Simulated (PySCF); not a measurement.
# MoI3: ligand-field states

Wanted: ligand-field states for MoI3.

Computed with PySCF 2.14.0 and routines of our own; the level stands in each step. Atoms count from 0.

## (1) The system as given

4 atoms, charge 0, states of the metal's open shell are computed; geometry from: model geometry, bond lengths from ionic radii.

## (2) Ligand-field states: state-averaged CASSCF

Job settings and geometry (Å):

```
{"job": {"kind": "lf", "basis": {"metal": "x2c-TZVPall", "ligand": "x2c-SVPall"}, "nevpt": true}, "charge": 0, "metal": "Mo", "open_shell": "d3"}
Mo     0.000000     0.000000     0.000000
I      2.570000     0.000000     0.000000
I     -1.285000     2.225685     0.000000
I     -1.285000    -2.225685     0.000000
```

Level: state-averaged CASSCF of the metal d shell, SC-NEVPT2 on the averaged canonical orbitals, state-interaction spin-orbit coupling.

Run with:

```
$ OMP_NUM_THREADS=1 python lf_run.py task.json out
```

This one command runs all jobs of the session in turn.

The program printed:

```text
basis functions 171, electrons 201, active (3e, 5o)
stage 1: DIIS on the effective Fock matrix, level shift 0.30
cycle   1  E = -25381.2258619328  dE = -2.538e+04  max|g| = 9.603e-01
cycle   2  E = -25381.0682162493  dE =  1.576e-01  max|g| = 8.095e-01
cycle   3  E = -25381.9679015095  dE = -8.997e-01  max|g| = 6.418e-01
cycle   4  E = -25382.4736655959  dE = -5.058e-01  max|g| = 7.082e-02
cycle   5  E = -25382.4837226876  dE = -1.006e-02  max|g| = 6.687e-02
cycle   6  E = -25382.4911632011  dE = -7.441e-03  max|g| = 2.727e-02
cycle   7  E = -25382.4930467417  dE = -1.884e-03  max|g| = 2.839e-02
cycle   8  E = -25382.4944410929  dE = -1.394e-03  max|g| = 9.896e-03
cycle   9  E = -25382.4946947592  dE = -2.537e-04  max|g| = 4.735e-03
cycle  10  E = -25382.4947243598  dE = -2.960e-05  max|g| = 4.146e-03
cycle  11  E = -25382.4947418372  dE = -1.748e-05  max|g| = 3.426e-03
cycle  12  E = -25382.4947498473  dE = -8.010e-06  max|g| = 2.753e-03
cycle  13  E = -25382.4947528903  dE = -3.043e-06  max|g| = 2.435e-03
cycle  14  E = -25382.4947566874  dE = -3.797e-06  max|g| = 1.708e-03
cycle  15  E = -25382.4947566553  dE =  3.208e-08  max|g| = 1.760e-03
cycle  16  E = -25382.4947570733  dE = -4.180e-07  max|g| = 1.667e-03
cycle  17  E = -25382.4947578029  dE = -7.297e-07  max|g| = 1.468e-03
cycle  18  E = -25382.4947581718  dE = -3.689e-07  max|g| = 1.362e-03
cycle  19  E = -25382.4947583269  dE = -1.551e-07  max|g| = 1.315e-03
cycle  20  E = -25382.4947583826  dE = -5.571e-08  max|g| = 1.298e-03
cycle  21  E = -25382.4947585196  dE = -1.370e-07  max|g| = 1.250e-03
cycle  22  E = -25382.4947586503  dE = -1.307e-07  max|g| = 1.209e-03
cycle  23  E = -25382.4947587489  dE = -9.863e-08  max|g| = 1.172e-03
cycle  24  E = -25382.4947588495  dE = -1.006e-07  max|g| = 1.137e-03
cycle  25  E = -25382.4947588366  dE =  1.283e-08  max|g| = 1.142e-03
cycle  26  E = -25382.4947587406  dE =  9.604e-08  max|g| = 1.179e-03
stage 2: quasi-Newton rotations from the point of smallest gradient
cycle  29  E = -25382.4947597581  dE = -9.086e-07  max|g| = 6.309e-04
cycle  30  E = -25382.4947603017  dE = -5.436e-07  max|g| = 1.148e-04
cycle  31  E = -25382.4947603633  dE = -6.161e-08  max|g| = 6.568e-05
cycle  32  E = -25382.4947603714  dE = -8.105e-09  max|g| = 1.576e-05
cycle  33  E = -25382.4947603722  dE = -7.967e-10  max|g| = 6.328e-06
converged average energy = -25382.4947603722

 mult deg   label        CASSCF/cm-1   NEVPT2/cm-1
   4   1   4A2'                0.0           0.0
   4   1   4A1''            5870.5        8578.3
   4   1   4A2''            6090.6        8648.9
   2   1   2A2'            10513.5        9875.6
   2   2   2E''            11039.1       10371.2
   2   2   2E'             11400.3       10386.7
   4   2   4E''             8119.3       10436.2
   2   2   2E''            13461.4       13435.4
   4   2   4E'              9654.2       14596.9
   2   2   2E'             15635.1       15144.8
   2   1   2A1'            14856.1       15230.8
   2   1   2A1''           16199.7       17534.1
   2   1   2A2''           16269.9       17586.5
   2   2   2E''            16619.1       17738.1
   2   1   2A1''           19014.6       19759.8
   2   1   2A2''           19693.6       20363.6
   2   2   2E''            23120.0       21206.6
   4   1   4A2'            19513.0       21827.1
   2   2   2E'             20672.6       23348.9
   2   2   2E'             20146.7       23624.3
   2   1   2A2'            22519.7       25187.1
   2   1   2A1'            24722.8       26039.6
   2   2   2E'             27362.9       28931.5
   4   2   4E''            27902.9       31313.6
   2   1   2A2'            31950.1       31880.9
   2   2   2E'             32979.2       32876.2
   2   1   2A1'            37215.7       34195.9
   2   2   2E''            33465.7       36981.8
   2   2   2E''            36574.8       38763.3
   2   1   2A1''           37819.9       39260.4
   2   1   2A2''           38089.0       39267.3
   2   2   2E''            44816.2       43654.7
   2   2   2E'             59348.1       57373.4

spin-orbit levels / cm-1
      0.00  x2  4A2' 0.99
     19.72  x2  4A2' 0.99
   8087.24  x2  4A1'' 0.49 4A2'' 0.41 2E' 0.09
   8444.64  x2  4A1'' 0.58 4A2'' 0.36 2E' 0.05
   8766.14  x2  4A2'' 0.60 4A1'' 0.39
   8974.22  x2  4A2'' 0.54 4A1'' 0.46
   9770.00  x2  2A2' 0.83 2E'' 0.11 4E'' 0.05
  10027.22  x2  4E'' 0.79 2E' 0.18
  10242.03  x2  4E'' 0.49 2E'' 0.27 2E' 0.17
  10361.57  x2  2E'' 0.60 4E'' 0.25 2A2' 0.11
  10378.66  x2  2E'' 0.70 4E'' 0.25 2E' 0.03
  10543.29  x2  2E' 0.64 4E'' 0.24 2E'' 0.05
  10605.91  x2  4E'' 0.79 2E'' 0.20
  10633.12  x2  2E' 0.78 4E'' 0.19
  10772.27  x2  4E'' 0.88 2E'' 0.07 2A2' 0.05
  13382.81  x2  2E'' 0.81 4E' 0.17
  13572.18  x2  2E'' 0.84 4E' 0.07 2E' 0.06
  14585.71  x2  4E' 0.96
  14638.27  x2  4E' 0.89 2E' 0.09
  14728.35  x2  4E' 0.75 2E' 0.19 2E'' 0.04
  14955.60  x2  4E' 0.77 2E'' 0.14 2A1' 0.08
  15297.64  x2  2E' 0.86 4E' 0.07
  15394.03  x2  2E' 0.78 4E' 0.16 2E'' 0.03
  15522.58  x2  2A1' 0.86 4E' 0.04 2E'' 0.04
  17505.06  x2  2A1'' 0.53 2A2'' 0.42 2E' 0.03
  17710.91  x2  2E'' 0.96
  17839.37  x2  2E'' 0.97
  17992.23  x2  2A2'' 0.53 2A1'' 0.42 4E' 0.04
  19812.12  x2  2A1'' 0.96
  20426.99  x2  2A2'' 0.96
```

It took 40 s on 1 thread of Arm Neoverse V2, shared host; peak memory 0.56 GiB.

Warnings kept with the result: strongly covalent, metal-shell active space is small for this complex.

In short:

| quantity | value |
| --- | --- |
| spin-orbit constant ζ | 420 cm⁻¹ |

Powder susceptibility:

| T (K) | χT (cm³ K/mol) | μ(eff) |
| --- | --- | --- |
| 2 | 1.218 | 3.12 |
| 5 | 1.364 | 3.30 |
| 10 | 1.553 | 3.52 |
| 20 | 1.706 | 3.69 |
| 30 | 1.750 | 3.74 |
| 50 | 1.775 | 3.77 |
| 75 | 1.784 | 3.78 |
| 100 | 1.787 | 3.78 |
| 150 | 1.790 | 3.78 |
| 200 | 1.793 | 3.79 |
| 250 | 1.795 | 3.79 |
| 300 | 1.797 | 3.79 |

## (3) Ligand-field states: state-averaged CASSCF (pyramidal angle at 95°)

Job settings and geometry (Å):

```
{"job": {"kind": "lf", "basis": {"metal": "x2c-TZVPall", "ligand": "x2c-SVPall"}, "nevpt": true, "reuse": true}, "charge": 0, "metal": "Mo", "open_shell": "d3"}
Mo     0.000000     0.000000     0.000000
I      2.560220     0.000000    -0.223990
I     -1.280110     2.217216    -0.223990
I     -1.280110    -2.217216    -0.223990
```

Method: state-averaged CASSCF of the metal d shell, SC-NEVPT2 on the averaged canonical orbitals, state-interaction spin-orbit coupling.

The program printed:

```text
basis functions 171, electrons 201, active (3e, 5o)
start from the orbitals of the previous structure
stage 1: DIIS on the effective Fock matrix, level shift 0.30
cycle   1  E = -25381.6245165583  dE = -2.538e+04  max|g| = 4.235e+00
cycle   2  E = -25382.3917749209  dE = -7.673e-01  max|g| = 3.118e-01
cycle   3  E = -25382.4740279018  dE = -8.225e-02  max|g| = 1.241e-01
cycle   4  E = -25382.4896093991  dE = -1.558e-02  max|g| = 3.966e-02
cycle   5  E = -25382.4924192198  dE = -2.810e-03  max|g| = 2.269e-02
cycle   6  E = -25382.4934710727  dE = -1.052e-03  max|g| = 1.599e-02
cycle   7  E = -25382.4940313412  dE = -5.603e-04  max|g| = 7.691e-03
cycle   8  E = -25382.4941623602  dE = -1.310e-04  max|g| = 4.405e-03
cycle   9  E = -25382.4942043663  dE = -4.201e-05  max|g| = 2.939e-03
cycle  10  E = -25382.4942171781  dE = -1.281e-05  max|g| = 1.696e-03
cycle  11  E = -25382.4942220799  dE = -4.902e-06  max|g| = 9.949e-04
cycle  12  E = -25382.4942243760  dE = -2.296e-06  max|g| = 6.822e-04
cycle  13  E = -25382.4942251124  dE = -7.364e-07  max|g| = 4.151e-04
cycle  14  E = -25382.4942253549  dE = -2.425e-07  max|g| = 2.421e-04
cycle  15  E = -25382.4942254384  dE = -8.348e-08  max|g| = 1.467e-04
cycle  16  E = -25382.4942254726  dE = -3.419e-08  max|g| = 1.069e-04
cycle  17  E = -25382.4942254887  dE = -1.609e-08  max|g| = 7.616e-05
cycle  18  E = -25382.4942254956  dE = -6.905e-09  max|g| = 5.401e-05
cycle  19  E = -25382.4942254989  dE = -3.369e-09  max|g| = 3.918e-05
cycle  20  E = -25382.4942255004  dE = -1.499e-09  max|g| = 3.388e-05
cycle  21  E = -25382.4942255013  dE = -8.986e-10  max|g| = 2.465e-05
cycle  22  E = -25382.4942255019  dE = -5.311e-10  max|g| = 2.046e-05
cycle  23  E = -25382.4942255023  dE = -3.965e-10  max|g| = 1.530e-05
cycle  24  E = -25382.4942255023  dE = -7.640e-11  max|g| = 1.603e-05
cycle  25  E = -25382.4942255024  dE = -5.093e-11  max|g| = 1.628e-05
cycle  26  E = -25382.4942255025  dE = -8.367e-11  max|g| = 1.546e-05
cycle  27  E = -25382.4942255025  dE = -5.457e-11  max|g| = 1.506e-05
cycle  28  E = -25382.4942255026  dE = -2.910e-11  max|g| = 1.460e-05
cycle  29  E = -25382.4942255026  dE = -5.457e-11  max|g| = 1.385e-05
cycle  30  E = -25382.4942255026  dE = -7.276e-12  max|g| = 1.354e-05
cycle  31  E = -25382.4942255027  dE = -2.910e-11  max|g| = 1.334e-05
cycle  32  E = -25382.4942255027  dE = -3.638e-11  max|g| = 1.306e-05
cycle  33  E = -25382.4942255028  dE = -1.164e-10  max|g| = 9.869e-06
converged average energy = -25382.4942255028

 mult deg   label        CASSCF/cm-1   NEVPT2/cm-1
   4   1   4A2                 0.0           0.0
   4   1   4A1              6214.1        8667.7
   4   1   4A2              6315.2        8776.4
   2   1   2A2             10562.5        9835.4
   2   2   2E              10987.4       10111.8
   4   2   4E               8206.5       10493.9
   2   2   2E              11649.2       10642.3
   2   2   2E              13607.2       13469.5
   4   2   4E               9824.5       14522.3
   2   2   2E              15785.3       15272.7
   2   1   2A1             15015.1       15279.1
   2   1   2A1             16383.3       17597.7
   2   1   2A2             16526.9       17724.0
   2   2   2E              16865.7       17817.3
   2   1   2A2             19118.2       19789.8
   2   1   2A1             19742.0       20298.3
   2   2   2E              23255.5       21291.8
   4   1   4A2             19458.7       21705.6
   2   2   2E              20806.9       23336.5
   2   2   2E              20302.7       23538.4
   2   1   2A2             22657.2       25122.0
   2   1   2A1             24817.1       26000.9
   2   2   2E              27358.7       28836.1
   4   2   4E              27839.9       31090.3
   2   1   2A2             31930.7       31753.4
   2   2   2E              33077.0       32824.5
   2   1   2A1             36945.7       35035.2
   2   2   2E              33448.6       36782.2
   2   1   2A1             38415.9       38217.4
   2   2   2E              36559.4       38575.8
   2   1   2A2             37766.1       39039.1
   2   2   2E              44790.6       43450.2
   2   2   2E              59040.5       56926.4

spin-orbit levels / cm-1
      0.00  x2  4A2 0.99
     25.11  x2  4A2 0.99
   8234.81  x2  4A1 0.50 4A2 0.40 2E 0.06
   8558.96  x2  4A1 0.63 4A2 0.31
   8861.73  x2  4A2 0.65 4A1 0.34
   9044.84  x2  4A2 0.54 4A1 0.45
   9720.85  x2  2A2 0.72 2E 0.20 4E 0.05
  10046.39  x2  4E 0.48 2E 0.31 2A2 0.15
  10096.45  x2  2E 0.82 4E 0.12
  10291.06  x2  4E 0.50 2E 0.33 2A2 0.08
  10406.84  x2  4E 0.71 2E 0.17 2E 0.09
  10628.62  x2  4E 0.80 2E 0.11 2E 0.07
  10707.36  x2  2E 0.69 4E 0.15 2E 0.06
  10760.76  x2  4E 0.75 2E 0.17 2E 0.05
  10867.19  x2  2E 0.59 4E 0.36
  13405.09  x2  2E 0.79 4E 0.19
  13606.73  x2  2E 0.83 4E 0.08 2E 0.06
  14519.58  x2  4E 0.95
  14589.17  x2  4E 0.92 2E 0.06
  14699.91  x2  4E 0.81 2E 0.12 2E 0.06
  14893.87  x2  4E 0.76 2E 0.16 2A1 0.06
  15394.16  x2  2E 0.89 4E 0.05
  15509.43  x2  2E 0.85 4E 0.09
  15574.58  x2  2A1 0.87 4E 0.04
  17601.09  x2  2A1 0.59 2A2 0.32 2E 0.03
  17795.33  x2  2E 0.96
  17912.52  x2  2E 0.87 2A2 0.10
  18089.20  x2  2A2 0.53 2A1 0.36 2E 0.07
  19841.41  x2  2A2 0.96
  20355.46  x2  2A1 0.94
```

Run time: 36 s. Hardware: 1 thread of Arm Neoverse V2, shared host; peak memory 0.57 GiB.

Warnings kept with the result: strongly covalent, metal-shell active space is small for this complex.

From this job:

| quantity | value |
| --- | --- |
| spin-orbit constant ζ | 419 cm⁻¹ |

Powder susceptibility:

| T (K) | χT (cm³ K/mol) | μ(eff) |
| --- | --- | --- |
| 2 | 1.184 | 3.08 |
| 20 | 1.655 | 3.64 |
| 100 | 1.780 | 3.77 |
| 300 | 1.794 | 3.79 |

## (4) Ligand-field states: state-averaged CASSCF (pyramidal angle at 100°)

Job settings and geometry (Å):

```
{"job": {"kind": "lf", "basis": {"metal": "x2c-TZVPall", "ligand": "x2c-SVPall"}, "nevpt": true, "reuse": true}, "charge": 0, "metal": "Mo", "open_shell": "d3"}
Mo     0.000000     0.000000     0.000000
I      2.530956     0.000000    -0.446276
I     -1.265478     2.191872    -0.446276
I     -1.265478    -2.191872    -0.446276
```

Level: state-averaged CASSCF of the metal d shell, SC-NEVPT2 on the averaged canonical orbitals, state-interaction spin-orbit coupling.

The program printed:

```text
basis functions 171, electrons 201, active (3e, 5o)
start from the orbitals of the previous structure
stage 1: DIIS on the effective Fock matrix, level shift 0.30
cycle   1  E = -25381.6313435166  dE = -2.538e+04  max|g| = 4.215e+00
cycle   2  E = -25382.3914684400  dE = -7.601e-01  max|g| = 3.100e-01
cycle   3  E = -25382.4725046439  dE = -8.104e-02  max|g| = 1.235e-01
cycle   4  E = -25382.4879519424  dE = -1.545e-02  max|g| = 3.997e-02
cycle   5  E = -25382.4906614260  dE = -2.709e-03  max|g| = 2.287e-02
cycle   6  E = -25382.4917884721  dE = -1.127e-03  max|g| = 1.427e-02
cycle   7  E = -25382.4923142315  dE = -5.258e-04  max|g| = 7.799e-03
cycle   8  E = -25382.4924346068  dE = -1.204e-04  max|g| = 4.669e-03
cycle   9  E = -25382.4924778469  dE = -4.324e-05  max|g| = 3.176e-03
cycle  10  E = -25382.4924913764  dE = -1.353e-05  max|g| = 1.844e-03
...
cycle  30  E = -25382.4925004251  dE = -3.638e-12  max|g| = 1.088e-05
cycle  31  E = -25382.4925004251  dE = -3.638e-12  max|g| = 1.096e-05
cycle  32  E = -25382.4925004251  dE =  7.276e-12  max|g| = 1.112e-05
cycle  33  E = -25382.4925004251  dE = -7.276e-12  max|g| = 1.126e-05
cycle  34  E = -25382.4925004251  dE =  2.910e-11  max|g| = 1.200e-05
cycle  35  E = -25382.4925004251  dE =  1.091e-11  max|g| = 1.267e-05
cycle  36  E = -25382.4925004251  dE = -1.091e-11  max|g| = 1.226e-05
cycle  37  E = -25382.4925004251  dE = -3.274e-11  max|g| = 1.422e-05
cycle  38  E = -25382.4925004251  dE = -2.183e-11  max|g| = 1.380e-05
cycle  39  E = -25382.4925004252  dE = -6.912e-11  max|g| = 1.016e-05
cycle  40  E = -25382.4925004252  dE = -3.638e-12  max|g| = 8.854e-06
converged average energy = -25382.4925004252

 mult deg   label        CASSCF/cm-1   NEVPT2/cm-1
   4   1   4A2                 0.0           0.0
   4   1   4A1              6531.5        8786.7
   4   1   4A2              7520.5        9459.7
   2   1   2A2             10678.1        9772.9
   2   2   2E              11004.6        9868.0
   4   2   4E               8424.2       10670.9
   2   2   2E              12089.5       10935.0
   2   2   2E              13980.8       13625.9
   4   2   4E              10272.7       14420.7
   2   1   2A1             15429.1       15474.9
   2   2   2E              16211.6       15679.7
   2   1   2A1             16671.0       17689.4
   2   2   2E              17492.8       18153.4
   2   1   2A2             17405.0       18322.0
   2   1   2A2             19374.9       19932.4
   2   1   2A1             19828.5       20156.5
   4   1   4A2             19267.7       21410.4
   2   2   2E              23594.0       21561.5
   2   2   2E              20703.9       23308.7
   2   2   2E              21197.1       23434.3
   2   1   2A2             23029.2       25021.8
   2   1   2A1             25059.1       25956.1
   2   2   2E              27328.6       28628.5
   4   2   4E              27626.4       30500.3
   2   1   2A2             31841.8       31443.9
   2   2   2E              33303.1       33707.8
   2   1   2A1             36436.4       35204.1
   2   2   2E              33392.3       35302.2
   2   1   2A1             39036.9       37512.8
   2   2   2E              36496.6       38101.6
   2   1   2A2             37580.9       38461.1
   2   2   2E              44694.4       42923.5
   2   2   2E              58127.6       55687.0

spin-orbit levels / cm-1
      0.00  x2  4A2 0.99
     35.48  x2  4A2 1.00
   8568.00  x2  4A1 0.74 4A2 0.13 2E 0.07
   8747.15  x2  4A1 0.91
   9408.54  x2  4A2 0.80 2E 0.10 4A1 0.04
   9428.84  x2  4A2 0.65 4A1 0.22 2E 0.09
   9669.47  x2  2A2 0.56 2E 0.30 4A2 0.08
   9957.22  x2  2E 0.43 2A2 0.38 4E 0.09
   9965.30  x2  2E 0.76 4A2 0.15 4E 0.05
  10483.51  x2  4E 0.88 2E 0.06
  10599.52  x2  4E 0.75 2E 0.16 2E 0.04
  10782.54  x2  4E 0.81 2E 0.11 2E 0.06
  10882.20  x2  4E 0.92 2E 0.04
  10949.93  x2  2E 0.69 4E 0.16 2E 0.06
  11132.84  x2  2E 0.78 4E 0.17
  13519.89  x2  2E 0.73 4E 0.24
  13741.35  x2  2E 0.79 4E 0.12 2E 0.06
  14442.31  x2  4E 0.93 2A1 0.04
  14534.01  x2  4E 0.95
  14677.03  x2  4E 0.83 2E 0.10 2E 0.04
  14832.27  x2  4E 0.72 2E 0.22 2A1 0.03
  15736.98  x2  2E 0.90 2A1 0.04
  15777.05  x2  2A1 0.84 4E 0.05 2E 0.04
  15920.73  x2  2E 0.93
  17788.19  x2  2A1 0.85 2E 0.06 2A2 0.05
  18147.62  x2  2E 0.96
  18252.40  x2  2E 0.90 2A2 0.04 2A1 0.04
  18541.36  x2  2A2 0.87 2A1 0.07
  19971.54  x2  2A2 0.89 2A1 0.10
  20209.16  x2  2A1 0.85 2A2 0.09
```

Run time: 39 s. Hardware: 1 thread of Arm Neoverse V2, shared host; peak memory 0.56 GiB.

Warnings kept with the result: strongly covalent, metal-shell active space is small for this complex.

In short:

| quantity | value |
| --- | --- |
| spin-orbit constant ζ | 416 cm⁻¹ |

Powder susceptibility:

| T (K) | χT (cm³ K/mol) | μ(eff) |
| --- | --- | --- |
| 2 | 1.134 | 3.01 |
| 20 | 1.549 | 3.52 |
| 100 | 1.765 | 3.76 |
| 300 | 1.789 | 3.78 |

[end of part 1 of 2]
